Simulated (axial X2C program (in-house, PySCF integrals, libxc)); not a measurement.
# A two-component session on FrLi⁺: properties at the nuclei

Aim: properties at the nuclei of FrLi⁺, with spin–orbit coupling in the Hamiltonian from the start.

The runs use an in-house X2C program for linear molecules on PySCF integrals; two-component X2C with atomic mean-field terms, Fr dyall-cv3z, Li dyall-cv3z.

All values are calculated.

### 1 Input

The input, task.json:

```json
{"zs": [87, 3], "q": 1, "bas": ["dyall-cv3z", "dyall-cv3z"], "r0": 3.56, "levels": ["PBE0", "HF", "PBE50", "B3LYP", "LDA"], "nst": 3}
```

Keys: zs atomic numbers; q charge; bas basis sets; r0 starting distance in Å; levels methods (HF also brings MP2); nst determinants followed.

The run is started by

```bash
$ python soeom.py task.json out
```

Nuclei are Gaussian, cores are contracted, and the Gaunt term is on.

### 2 Expectation values, lowest determinant

R = 4.252 Å. State: Ω = 1/2 (excess of +ω over −ω: ω = 1/2).

Output of the PBE0 run:

```text
two-component X2C + atomic mean field  PBE0
basis functions 222  fitting functions 1112  grid points 5093
iter        total energy     max residual
   1     -24287.942766289     2.63e-05
   2     -24287.942766289     5.33e-07
converged
one-electron -33104.23925431  Coulomb 9249.40097959  exact exchange -108.49063243  xc functional -332.12301869  nuclear repulsion 32.48242052  atomic mean-field constant -24.97326097
```

The highest occupied spinor is 56% Li s, 17% Fr s, 10% Fr p.

```
level  Eeff magnitude (GV/cm)  Ws magnitude Fr (kHz)  A∥/gI Fr (MHz)  qzz Fr (a.u.)  A∥/gI Li (MHz)  qzz Li (a.u.)
 PBE0                    18.8                   51.1            2270          -0.71             141          -0.01
   HF                    16.7                   45.2            1500          -0.94             150          -0.01
PBE50                    19.1                   51.7            2020          -0.76             142          -0.01
B3LYP                    19.3                   52.3            2530          -0.72             167          -0.01
  LDA                    19.9                   53.6            3080          -0.70             135          -0.01
```

Eeff is the effective electric field on the electron dipole moment in this Ω state and Ws the scalar–pseudoscalar constant (defined with the proton number Z and per Ω); A∥ is the parallel hyperfine constant, which follows by multiplying with the nuclear g factor gI = μI/(I μN); qzz is the electric field gradient, eQq0 = 234.96 MHz × Q/barn × qzz. The operators were transformed with the bare-nucleus X2C matrices.

### 3 Expectation values, a higher determinant

R = 4.252 Å. State: Ω = 3/2 (excess of +ω over −ω: ω = 3/2), 2.19 eV above the lowest in the PBE0 search for states (made at or near this distance, with looser thresholds).

Output of the PBE0 run:

```text
two-component X2C + atomic mean field  PBE0
basis functions 222  fitting functions 1112  grid points 5093
iter        total energy     max residual
   1     -24287.862230444     2.57e-05
   2     -24287.862230444     7.53e-07
converged
one-electron -33102.26466695  Coulomb 9247.47174646  exact exchange -108.48151255  xc functional -332.09695695  nuclear repulsion 32.48242052  atomic mean-field constant -24.97326097
```

The highest occupied spinor is 75% Li p, 16% Fr d, 6% Fr p.

```
level  Eeff magnitude (GV/cm)  Ws magnitude Fr (kHz)  A∥/gI Fr (MHz)  qzz Fr (a.u.)  A∥/gI Li (MHz)  qzz Li (a.u.)
 PBE0                    1.12                    0.7           -19.2           0.74           -1.91           0.02
   HF                    1.03                  0.753           -12.2           0.67           -2.11           0.02
PBE50                    1.02                  0.639           -16.4           0.74           -1.55           0.02
B3LYP                   0.429                 0.0555           -3.29           0.68            2.19           0.03
  LDA                    1.31                  0.813           -6.99           0.79           -2.14           0.03
```

### 4 Summary of results

| quantity | value |
| --- | --- |
| lowest determinant | Ω = 1/2 (excess of +ω over −ω: ω = 1/2) |
| Eeff magnitude (GV/cm), PBE0 | 18.8 |
| Ws magnitude Fr (kHz), PBE0 | 51.1 |
| A∥/gI Fr (MHz), PBE0 | 2270 |
| qzz Fr (a.u.), PBE0 | -0.71 |
| higher determinant | Ω = 3/2 (excess of +ω over −ω: ω = 3/2) |
| Eeff magnitude (GV/cm), PBE0, higher determinant | 1.12 |
| Ws magnitude Fr (kHz), PBE0, higher determinant | 0.7 |
| A∥/gI Fr (MHz), PBE0, higher determinant | -19.2 |
| qzz Fr (a.u.), PBE0, higher determinant | 0.74 |

**Reading.** In the first state, the effective field runs from 16.7 to 19.9 GV/cm over the mean-field levels. The expectation values come from single determinants, which for open shells can mix terms of unlike spin or miss the lowest Ω, so a determinant need not be a state. Eeff is the effective electric field on the electron dipole moment in this Ω state and Ws the scalar–pseudoscalar constant (defined with the proton number Z and per Ω); A∥ is the parallel hyperfine constant, which follows by multiplying with the nuclear g factor gI = μI/(I μN); qzz is the electric field gradient, eQq0 = 234.96 MHz × Q/barn × qzz. The operators were transformed with the bare-nucleus X2C matrices.

Of two timed runs behind this (inputs of 2 atoms), the shorter took 4.6 s of wall time and the longer 4.8 s, on one thread of Arm Neoverse V1. The hosts were shared, so the times are rough.
